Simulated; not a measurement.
**K2C: from a guess to a relaxed structure**

Where does this trial cell of K2C go when cell and atoms are let free?

Program: an electronic-structure code. Level of theory: DFT PBE, scalar-relativistic, plane waves, PAW. These are calculated values, not measurements.

### 1 Starting point

Symmetry: P4mm, No. 99, tetragonal system. Conventional cell: a = 6.381 Å, b = 6.381 Å, c = 3.851 Å, α = 90.00°, β = 90.00°, γ = 90.00°. K (site symmetry m) is surrounded by 2 C at 2.42 Å. C (site symmetry 2mm) is surrounded by 4 K at 2.42 Å.

Coordinates:

```
K C
1.0
     6.38102    0.00000    0.00000
     0.00000    6.38102    0.00000
     0.00000    0.00000    3.85056
K C
4 2
Direct
  0.22012 0.22012 0.60175
  0.77988 0.77988 0.60175
  0.77988 0.22012 0.60175
  0.22012 0.77988 0.60175
  0.50000 0.00000 0.82091
  0.00000 0.50000 0.82091
```

Recipe of the guess: random cell by space group and Wyckoff sites (P4mm, No. 99). The dimensions are guesses.

### 2 Probe: one point on a coarse mesh

Contents of input.yaml:

```yaml
crystal:
  lattice:
    - [6.38102404, 0.0, 0.0]
    - [0.0, 6.38102404, 0.0]
    - [0.0, 0.0, 3.8505645]
  atoms:
    - { symbol: K, position: [0.22012213, 0.22012213, 0.60174876] }
    - { symbol: K, position: [0.77987787, 0.77987787, 0.60174876] }
    - { symbol: K, position: [0.77987787, 0.22012213, 0.60174876] }
    - { symbol: K, position: [0.22012213, 0.77987787, 0.60174876] }
    - { symbol: C, position: [0.5, 0.0, 0.8209093] }
    - { symbol: C, position: [0.0, 0.5, 0.8209093] }
basis:
  ecutwfc: 420
kpoints:
  mp_grid: { grid: [4, 4, 4] }
hamiltonian:
  xc: pbe
scf:
  occupations: { method: gaussian, width: 0.1 }
  lower_state_search: "off"
output:
  forces: true
  stress: true
  eigenvalues: true
```

Run with:

```console
$ dft run input.yaml --threads 1 --pin off --max-ram 2560MiB --backend cpu --events-out ev --progress --plain --runs-dir out
```

The log of the run, cut to the lines that bear on the results:

```text
Warning: RAYON_NUM_THREADS=1 ignored (pool sized by the plan → 1); use --threads N
[...]
Pseudopotentials: kind: paw
Pseudopotential: K, paw, valence charge 9, recommended cutoff 420 eV (normal), K.paw
Pseudopotential: C, paw, valence charge 4, recommended cutoff 420 eV (normal), C.paw
Functional definition: PBE
[...]
Crystal: 6 atoms, lattice volume = 156.785 Å³
Basis set: ecut = 420 eV, 3081 PW (Γ), exchange–correlation on 90×90×54 points (8 copies of the dense FFT grid, shifted against one another)
Bands: 28, of which v1, the nominal top of the filled ones, is band 22 counted from 1 (21 counted from 0)
Symmetry: 8 space group operations
Space group: P4mm (ITA 99), of the structure as read, at distance tolerance 5.4e-5 Å
[...]
SCF converged after 9 iterations
Free energy (F): -6639.559108 eV
[...]
E sigma→0 (E₀):  -6639.533300 eV
Entropy (-TS):   -0.051615 eV (-8.603 meV/atom)
Fermi energy:    4.933428 eV
[...]
--- Forces (eV/Å), atoms counted from 1 ---
  atom   1  K      0.80517145     0.80517145    -0.84940686
  atom   2  K     -0.80517145    -0.80517145    -0.84940686
  atom   3  K     -0.80517145     0.80517145    -0.84940686
  atom   4  K      0.80517145    -0.80517145    -0.84940686
  atom   5  C     -0.00000000     0.00000000     1.69882630
  atom   6  C     -0.00000000     0.00000000     1.69882630
[...]
--- Stress (GPa, compression-positive) ---
       15.014329       0.000000      -0.000000
        0.000000      15.014329       0.000000
       -0.000000       0.000000       2.043318
  P = ⅓ Tr σ = 10.6907 GPa (106.907 kbar)
--- Band table (eV; the first three rows and the last of 18) ---
[... band rows left out ...]
[...]
```

Wall time 14 s (1 thread of Intel Xeon at 2.50GHz (Skylake/Cascade Lake), shared host); peak memory 0.37 GiB.

The probe gives pressure 10.7 GPa, largest force 1.70 eV/Å, gap on this mesh none (metal). A cheap, loose relaxation comes first.

### 3 Spin check on a coarse mesh

input.yaml: that of step 2 with these lines changed.

```diff
@@ -10,4 +10,4 @@
     - { symbol: K, position: [0.22012213, 0.77987787, 0.60174876] }
-    - { symbol: C, position: [0.5, 0.0, 0.8209093] }
-    - { symbol: C, position: [0.0, 0.5, 0.8209093] }
+    - { symbol: C, position: [0.5, 0.0, 0.8209093], spin: 1.0 }
+    - { symbol: C, position: [0.0, 0.5, 0.8209093], spin: 1.0 }
 basis:
@@ -25 +25,4 @@
   eigenvalues: true
+  populations: true
+magnetization:
+  spin_polarized: true
```

Run with:

```console
$ dft run input.yaml --threads 1 --pin off --max-ram 2560MiB --backend cpu --events-out ev --progress --plain --runs-dir out
```

The log of the run, cut to the lines that bear on the results:

```text
[...]
SCF converged after 14 iterations
Magnetization: 3.9875 μB (23.9938 up, 20.0062 down)
Absolute magnetization: 4.4709 μB (∫|ρ↑−ρ↓|, with the PAW one-centre terms)
Spin contamination: 0.2424 ħ² per cell (⟨S²⟩ above its minimum at these occupations)
[...]
        0.000000       0.000000       3.589013
  P = ⅓ Tr σ = 11.9025 GPa (119.025 kbar)
--- Band table (eV; the first three rows and the last of 36) ---
[...]
--- Löwdin populations: 6 sites ---
  site symbol       q [e]    m [muB]
     0      K      8.2962    -0.0634
     1      K      8.2962    -0.0634
     2      K      8.2962    -0.0634
     3      K      8.2962    -0.0634
     4      C      5.1410     2.0669
     5      C      5.1410     2.0669
  spilling = 0.012116 (of n_electrons = 44.000000)
```

Run time: 40 s. Hardware: 1 thread of Intel Xeon at 2.50GHz (Skylake/Cascade Lake), shared host; peak memory 0.43 GiB.

Site by site:

| atom | moment in the atom's sphere (μB) | Löwdin electrons |
| --- | --- | --- |
| K1 | 0.06 | 8.30 |
| K2 | 0.06 | 8.30 |
| K3 | 0.06 | 8.30 |
| K4 | 0.06 | 8.30 |
| C5 | 1.41 | 5.14 |
| C6 | 1.41 | 5.14 |

The Löwdin counts miss 0.53 of the 44 electrons, which the atomic orbitals do not span, so they are no charges.

The same cell is solved with trial moments on C. The largest site moment that stays is 1.41 μB and the cell's total 3.99 μB. The workflow keeps spin only above 0.25 μB on a site, so spin is kept from here on.

### 4 A loose first relaxation

input.yaml: that of step 3 with these lines changed.

```diff
@@ -28 +28,6 @@
   spin_polarized: true
+relax:
+  adjacent_minimum: "off"
+  f_tol: 0.04
+  max_steps: 70
+  cell: { stress_tol: 0.4 }
```

Run with:

```console
$ dft run input.yaml --threads 1 --pin off --max-ram 2560MiB --backend cpu --events-out ev --progress --plain --runs-dir out
```

The log of the run:

```text
Warning: RAYON_NUM_THREADS=1 ignored (pool sized by the plan → 1); use --threads N
Engine: dft, x86_64-unknown-linux-gnu
Pseudopotentials: kind: paw
Pseudopotential: K, paw, valence charge 9, recommended cutoff 420 eV (normal), K.paw
Pseudopotential: C, paw, valence charge 4, recommended cutoff 420 eV (normal), C.paw
Functional definition: PBE
  parameter kappa = 0.804
  parameter beta = 0.06672455060314922
  exchange = pbe_x(kappa = kappa, mu = beta*pi^2/3)
  correlation = pbe_c(beta = beta)
Crystal: 6 atoms, lattice volume = 156.785 Å³
Basis set: ecut = 420 eV, 3081 PW (Γ), exchange–correlation on 90×90×54 points (8 copies of the dense FFT grid, shifted against one another)
Bands: 29, of which v1, the nominal top of the filled ones, is band 22 counted from 1 (21 counted from 0)
Symmetry: 8 space group operations
Space group: P4mm (ITA 99), of the structure as read, at distance tolerance 5.4e-5 Å
Magnetic group: BNS 99.163 (UNI 823), of the structure as read, at distance tolerance 5.4e-5 Å
k-points: 18 of 64 (time reversal used)
Non-local potential: K, projectors of the file, l = 0: 3, l = 1: 2, l = 2: 2
Non-local potential: C, projectors of the file, l = 0: 2, l = 1: 2, l = 2: 1
PAW form: soft (Blöchl's): semilocal exchange-correlation on the pseudo side does not see the compensation charge
PAW one-centre angular grid: K, 110 points (default); XC on 64 Gauss nodes
PAW one-centre angular grid: C, 110 points (default); XC on 64 Gauss nodes
Initial density: superposition of atomic densities (chi_scale 0.1, normalization cell, long waves kept (reshape's long-wave potential 0.03 eV rms))
Starting moments: Σ|m| = 2 μB on 2 of 6 sites
Initial wavefunctions: pseudopotential atomic-orbital guess
Functional: x = pbe(κ = 0.804, μ = 0.2195149727645171), c = pbe(β = 0.06672455060314922)
SCF iter   1: F=—  HF=-6641.024661 eV  |F-HF|=—  |Δ(HF+E_count)|=         —  Δρ=3.13e-2 (↑3.13e-2 ↓1.12e-2)  dr2=4.34e0  dr2_m=3.99e-1  M=3.738 μB ∫|m|=3.739 μB  β_m=1.00  ethr=3.10e-3  ⟨swp⟩=8.4  Hψ=5336  notcnv=0
preconditioner: auto → Kerker (q_TF=auto, 2.208 Å⁻¹)  [metal: Δε(μ)=0.038 eV  Ē_g=13.308 eV  σ=0.100 eV  W_gap=0.21  n_scr=38 (ndim 8)  ℏωp=17.8 eV  f_vac=0.000  D(μ)=4.46/eV (n_scr^D=38)]
spin=Collinear: Kerker preconditioning applied to the charge; magnetization (m = ρ↑ − ρ↓) channel mixes plain (no charge-response kernel on spin).
SCF iter   2: F=—  HF=-6640.767268 eV  |F-HF|=—  |Δ(HF+E_count)|=   2.57e-1  Δρ=1.62e-2 (↑1.62e-2 ↓8.26e-3)  dr2=2.15e0  dr2_m=6.90e-2  M=3.971 μB ∫|m|=4.035 μB  β_m=1.00  ethr=3.10e-3  ⟨swp⟩=1.8  Hψ=1529  notcnv=0  defer=50
SCF iter   3: F=—  HF=-6640.396021 eV  |F-HF|=—  |Δ(HF+E_count)|=   3.71e-1  Δρ=6.87e-3 (↑6.87e-3 ↓5.24e-3)  dr2=4.23e-1  dr2_m=5.86e-3  M=3.895 μB ∫|m|=4.114 μB  β_m=1.00  ethr=3.10e-3  ⟨swp⟩=2.4  Hψ=1408  notcnv=0  defer=50
SCF iter   4: F=—  HF=-6640.388904 eV  |F-HF|=—  |Δ(HF+E_count)|=   7.12e-3  Δρ=3.66e-3 (↑3.66e-3 ↓3.00e-3)  dr2=2.45e-1  dr2_m=3.86e-3  M=3.947 μB ∫|m|=4.226 μB  β_m=1.00  ethr=9.60e-4  ⟨swp⟩=2.0  Hψ=1564  notcnv=0  defer=64
SCF iter   5: F=—  HF=-6640.357170 eV  |F-HF|=—  |Δ(HF+E_count)|=   3.17e-2  Δρ=2.59e-3 (↑2.59e-3 ↓2.23e-3)  dr2=4.81e-2  dr2_m=2.08e-3  M=3.950 μB ∫|m|=4.304 μB  β_m=1.00  ethr=5.57e-4  ⟨swp⟩=3.0  Hψ=1826  notcnv=0  defer=64
SCF iter   6: F=—  HF=-6640.365842 eV  |F-HF|=—  |Δ(HF+E_count)|=   8.67e-3  Δρ=1.12e-3 (↑1.09e-3 ↓1.12e-3)  dr2=9.07e-3  dr2_m=9.46e-4  M=3.963 μB ∫|m|=4.362 μB  β_m=1.00  ethr=1.09e-4  ⟨swp⟩=2.4  Hψ=1497  notcnv=0  defer=64
SCF iter   7: F=—  HF=-6640.373036 eV  |F-HF|=—  |Δ(HF+E_count)|=   7.19e-3  Δρ=9.55e-4 (↑8.52e-4 ↓9.55e-4)  dr2=4.05e-3  dr2_m=4.36e-4  M=3.972 μB ∫|m|=4.400 μB  β_m=0.30  ethr=2.06e-5  ⟨swp⟩=2.0  Hψ=1202  notcnv=0  defer=64
Mixer restart at iter 7: flushing history
spin-set hold released at iteration 7 (site moments contracting): the magnetisation degrees of freedom join the quasi-Newton model from the next iteration; the mixer history was flushed
SCF iter   8: F=—  HF=-6640.376087 eV  |F-HF|=—  |Δ(HF+E_count)|=   3.05e-3  Δρ=7.95e-4 (↑6.81e-4 ↓7.95e-4)  dr2=2.79e-3  dr2_m=3.49e-4  M=3.974 μB ∫|m|=4.409 μB  β_m=0.65  ethr=9.21e-6  ⟨swp⟩=1.1  Hψ=991  notcnv=0  defer=63
SCF iter   9: F=—  HF=-6640.380697 eV  |F-HF|=—  |Δ(HF+E_count)|=   4.61e-3  Δρ=3.23e-4 (↑2.13e-4 ↓3.23e-4)  dr2=4.81e-4  dr2_m=7.05e-5  M=3.982 μB ∫|m|=4.449 μB  β_m=0.82  ethr=6.35e-6  ⟨swp⟩=2.7  Hψ=1684  notcnv=0  defer=63
SCF iter  10: F=—  HF=-6640.381067 eV  |F-HF|=—  |Δ(HF+E_count)|=   3.70e-4  Δρ=9.92e-5 (↑9.92e-5 ↓6.15e-5)  dr2=5.99e-5  dr2_m=4.16e-6  M=3.987 μB ∫|m|=4.469 μB  β_m=0.91  ethr=1.09e-6  ⟨swp⟩=2.7  Hψ=1658  notcnv=0  defer=63
SCF iter  11: F=—  HF=-6640.381011 eV  |F-HF|=—  |Δ(HF+E_count)|=   5.54e-5  Δρ=4.20e-5 (↑4.20e-5 ↓3.11e-5)  dr2=1.98e-5  dr2_m=1.84e-7  M=3.988 μB ∫|m|=4.472 μB  β_m=0.95  ethr=1.36e-7  ⟨swp⟩=2.0  Hψ=1256  notcnv=0  defer=63
SCF iter  12: F=—  HF=-6640.381017 eV  |F-HF|=—  |Δ(HF+E_count)|=   5.41e-6  Δρ=2.22e-5 (↑1.62e-5 ↓2.22e-5)  dr2=4.19e-6  dr2_m=1.15e-7  M=3.988 μB ∫|m|=4.472 μB  β_m=0.98  ethr=4.50e-8  ⟨swp⟩=2.0  Hψ=1159  notcnv=0  defer=63
SCF iter  13: F=—  HF=-6640.381020 eV  |F-HF|=—  |Δ(HF+E_count)|=   2.90e-6  Δρ=6.72e-6 (↑6.72e-6 ↓5.25e-6)  dr2=5.07e-7  dr2_m=2.40e-8  M=3.988 μB ∫|m|=4.470 μB  β_m=0.99  ethr=9.53e-9  ⟨swp⟩=2.0  Hψ=1379  notcnv=0  defer=63
iter 14 did not close the SCF: its close was put off until two iterations running show no level that it waits for move by more than its bar (scf_convergence_deferred on its scf_iter line)
SCF iter  14: F=-6640.381020 eV  HF=-6640.381020 eV  |F-HF|=1.45e-8  |Δ(HF+E_count)|=   2.41e-8  Δρ=1.90e-6 (↑1.90e-6 ↓1.81e-6)  dr2=7.31e-8  dr2_m=7.94e-10  M=3.988 μB ∫|m|=4.470 μB  β_m=0.99  ethr=2.27e-10  ⟨swp⟩=9.3  Hψ=4514  notcnv=0
iter 15 did not close the SCF: its close was put off until two iterations running show no level that it waits for move by more than its bar (scf_convergence_deferred on its scf_iter line)
SCF iter  15: F=-6640.381020 eV  HF=-6640.381020 eV  |F-HF|=6.17e-9  |Δ(HF+E_count)|=  7.00e-10  Δρ=1.37e-6 (↑1.37e-6 ↓1.02e-6)  dr2=4.39e-9  dr2_m=1.65e-9  M=3.988 μB ∫|m|=4.470 μB  β_m=1.00  ethr=1.66e-10  ⟨swp⟩=1.6  Hψ=2904  notcnv=0
SCF iter  16: F=-6640.381020 eV  HF=-6640.381020 eV  |F-HF|=5.42e-10  |Δ(HF+E_count)|=   1.30e-8  Δρ=5.05e-7 (↑2.47e-7 ↓5.05e-7)  dr2=6.61e-10  dr2_m=1.64e-10  M=3.988 μB ∫|m|=4.470 μB  ethr=9.99e-12  ⟨swp⟩=1.2  Hψ=2912  notcnv=0
SCF 1 converged in 16 iterations: F = -6640.381020 eV  dr2 = 6.61e-10
relax step   1: F+E_penalty+E_count = -6640.38101970 eV  Δ(F+E_penalty+E_count) = +0.000e0 eV  max|allowed force component| = 2.248e0 eV/Å  Δτ_max = 0.0000 Å  P = +11.903 GPa  Ω = 156.785 Å³  (16 SCF iters, dr2 threshold 1.00e-7 eV, accepted)
[... 22 lines left out ...]
relax step   2: F+E_penalty+E_count = -6642.72510021 eV  Δ(F+E_penalty+E_count) = -2.344e0 eV  max|allowed force component| = 1.299e0 eV/Å  Δτ_max = 0.1901 Å  P = +5.143 GPa  Ω = 172.669 Å³  energy of the carried Pulay correction = -5.883e-3 eV  (11 SCF iters, dr2 threshold 6.00e-7 eV, accepted)
[... 18 lines left out ...]
relax step   3: F+E_penalty+E_count = -6643.69174634 eV  Δ(F+E_penalty+E_count) = -9.666e-1 eV  max|allowed force component| = 7.194e-1 eV/Å  Δτ_max = 0.1946 Å  P = +2.300 GPa  Ω = 179.150 Å³  energy of the carried Pulay correction = -8.125e-3 eV  (10 SCF iters, dr2 threshold 6.00e-7 eV, accepted)
[... 17 lines left out ...]
relax step   4: F+E_penalty+E_count = -6644.12893144 eV  Δ(F+E_penalty+E_count) = -4.372e-1 eV  max|allowed force component| = 2.022e-1 eV/Å  Δτ_max = 0.1996 Å  P = +0.221 GPa  Ω = 191.176 Å³  energy of the carried Pulay correction = -1.207e-2 eV  (9 SCF iters, dr2 threshold 6.00e-7 eV, accepted)
[... 14 lines left out ...]
relax step   5: F+E_penalty+E_count = -6644.17139465 eV  Δ(F+E_penalty+E_count) = -4.246e-2 eV  max|allowed force component| = 1.281e-2 eV/Å  Δτ_max = 0.1277 Å  P = +0.027 GPa  Ω = 191.763 Å³  energy of the carried Pulay correction = -1.225e-2 eV  (7 SCF iters, dr2 threshold 6.00e-7 eV, accepted)
[... 13 lines left out ...]
relax step   6: F+E_penalty+E_count = -6644.20975476 eV  Δ(F+E_penalty+E_count) = -3.836e-2 eV  max|allowed force component| = 1.285e-2 eV/Å  Δτ_max = 0.0000 Å  P = +0.244 GPa  Ω = 191.763 Å³  stress off target by 2.85e-1 GPa  SCF on the basis re-selected at this cell (its energy is not comparable with the rows above)  (6 SCF iters)
basis re-selected at this cell: Δ(F+E_penalty+E_count) = -3.836e-2 eV, ΔP = +0.217 GPa vs the last step (what re-selecting the basis moved, of the pressure what is left beyond the Pulay correction that the steps carried, after the strain that the cell walked since its last selection, with what the two solves' SCF thresholds leave and, on support functions, any second-order correction that the steps lacked; it is no measure of the basis error at this ecutwfc). The dense FFT grid was sized anew with the basis: this SCF ran on 48×48×27 points, the steps before it on 45×45×27, so part of this shift can come from that change (see relax.cell in the input reference). This SCF's stress stands 2.85e-1 GPa from its target on what of the cell is left free (relax.cell.stress_tol is 4.00e-1 GPa) and its largest allowed force component is 1.28e-2 eV/Å (relax.f_tol is 4.00e-2 eV/Å): within both
SCF converged after 6 iterations
Magnetization: 4.0340 μB (24.0170 up, 19.9830 down)
Absolute magnetization: 4.9029 μB (∫|ρ↑−ρ↓|, with the PAW one-centre terms)
Spin contamination: 0.3767 ħ² per cell (⟨S²⟩ above its minimum at these occupations)
Per-site moments (μB) at R_I (Å): [(0.022384624137906484, 1.296173733757401), (0.022384624137906567, 1.2961737337574015), (0.022384624137906463, 1.296173733757401), (0.022384624137906376, 1.296173733757401), (1.8125680682463257, 1.296173733757401), (1.8125680682463252, 1.296173733757401)]
Free energy (F): -6644.209755 eV
Harris-Foulkes:  -6644.209755 eV  (|F-HF|=2.60e-10)
Internal energy: -6644.202434 eV  (E = F + TS)
E sigma→0 (E₀):  -6644.206094 eV
Entropy (-TS):   -0.007321 eV (-1.220 meV/atom)
Fermi energy:    4.019102 eV
--- Per-component energies (eV) ---
  E_band       = -471.926382
  E_kinetic    = 1174.833250
  E_local      = -2710.942120  (includes V_loc(G=0)·N_el)
  E_nonlocal   = 107.611362
  E_hartree    = 926.636866
  E_xc         = -630.892250
  E_vxc        = -770.615995  (∫ρ·V_xc dr)
  E_paw        = -3323.454750  (= ΣΔE_a)
  E_vpaw       = -126.086670  (= ΣTr[D̂ρ^β])
  E_aug_tail   = -0.000005  (compensation charges beyond the density's cutoff)
  E_ewald      = -2187.994786
  E_smearing   = -0.007321  (= −TS)
  E_closure    = -0.000000  (closes the sum)
  Σ components = -6644.209755   (vs F -6644.209755, Δ=0.00e0)
--- Forces (eV/Å), atoms counted from 1 ---
  atom   1  K      0.00065088     0.00065088    -0.00642317
  atom   2  K     -0.00065088    -0.00065088    -0.00642317
  atom   3  K     -0.00065088     0.00065088    -0.00642317
  atom   4  K      0.00065088    -0.00065088    -0.00642317
  atom   5  C     -0.00000000    -0.00000000     0.01284706
  atom   6  C     -0.00000000    -0.00000000     0.01284706
  max |Σ_I F_I| component: 1.44e-6 eV/Å
--- Stress (GPa, compression-positive) ---
        0.285481       0.000000      -0.000000
        0.000000       0.285481       0.000000
       -0.000000       0.000000       0.161704
  P = ⅓ Tr σ = 0.2442 GPa (2.442 kbar)
--- Band table (eV; the first three rows and the last of 36) ---
  k-point 0 ↑: bands = ["-27.3633", "-27.3173", "-27.3173", "-27.2737", "-11.2219", "-11.1177", "-11.0755", "-11.0755", "-10.7104", "-10.6958", "-10.6551", "-10.6551", "-10.6297", "-10.6297", "-10.6077", "-10.5057", "-5.5532", "-5.1664", "1.9903", "1.9903", "2.9005", "2.9005", "3.3748", "3.6535", "3.6933", "5.5521", "7.5024", "7.7358", "7.7908"]
[... 3 lines left out ...]
--- Relaxed structure (5 steps of the walk, 5 accepted, 1 SCFs on fresh bases) ---
  F+E_penalty+E_count = -6644.20975476 eV   max|allowed force component| = 1.285e-2 eV/Å   (the final SCF, on the basis selected at the relaxed cell)
  cell:  # Å, volume = 191.7631 Å³
    - [7.082513048718703, 0.0, -2.370259073056738e-32]
    - [0.0, 7.082513048718703, 0.0]
    - [-1.4303088948267277e-32, 0.0, 3.8228762399461975]
  atoms:
    - { symbol: K, position: [0.2499702670952325, 0.2499702670952325, 0.5092840179670779] }
    - { symbol: K, position: [0.7500297329047675, 0.7500297329047675, 0.5092840179670779] }
    - { symbol: K, position: [0.7500297329047675, 0.2499702670952325, 0.5092840179670779] }
    - { symbol: K, position: [0.2499702670952325, 0.7500297329047675, 0.5092840179670779] }
    - { symbol: C, position: [0.49999999999999994, -3.624754616401261e-19, 1.0058387840658436] }
    - { symbol: C, position: [7.249509232802514e-19, 0.49999999999999994, 1.0058387840658436] }
--- Löwdin populations: 6 sites ---
  site symbol       q [e]    m [muB]
     0      K      8.4265    -0.1319
     1      K      8.4265    -0.1319
     2      K      8.4265    -0.1319
     3      K      8.4265    -0.1319
     4      C      4.9766     2.2592
     5      C      4.9766     2.2592
  spilling = 0.007752 (of n_electrons = 44.000000)
```

Wall time 3.4 min (1 thread of Intel Xeon at 2.50GHz (Skylake/Cascade Lake), shared host); peak memory 0.48 GiB.

Step by step:

```csv
step,E - E(step 1) (eV/cell),largest force component (eV/Å),pressure (GPa),volume (Å³)
1,0.0000,2.2481,11.90,156.79
2,-2.3441,1.2986,5.14,172.67
3,-3.3107,0.7194,2.30,179.15
4,-3.7479,0.2022,0.22,191.18
5,-3.7904,0.0128,0.03,191.76
6,-3.8287,0.0128,0.24,191.76
```

Step 1 is the start. Step 6 repeats the geometry before it on a plane-wave basis chosen anew for that cell, so its energy need not be comparable with the rows above.

|  | before | after | change |
| --- | --- | --- | --- |
| a (Å) | 6.381 | 7.083 | +11.0 % |
| b (Å) | 6.381 | 7.083 | +11.0 % |
| c (Å) | 3.851 | 3.823 | -0.7 % |
| volume (Å³/atom) | 26.13 | 31.96 | +22.3 % |
| shortest distance (Å) | 2.424 | 3.142 | +29.6 % |
| space group (0.01 Å) | P4mm | P4mm | same |

Forces and stress were held to the start's 8 operations: a distortion of lower symmetry was not tested.

Per atom:

```csv
atom,moment in the atom's sphere (μB),Löwdin electrons
K1,0.02,8.43
K2,0.02,8.43
K3,0.02,8.43
K4,0.02,8.43
C5,1.81,4.98
C6,1.81,4.98
```

The Löwdin counts miss 0.34 of the 44 electrons, which the atomic orbitals do not span, so they are no charges.

[end of part 1 of 3]
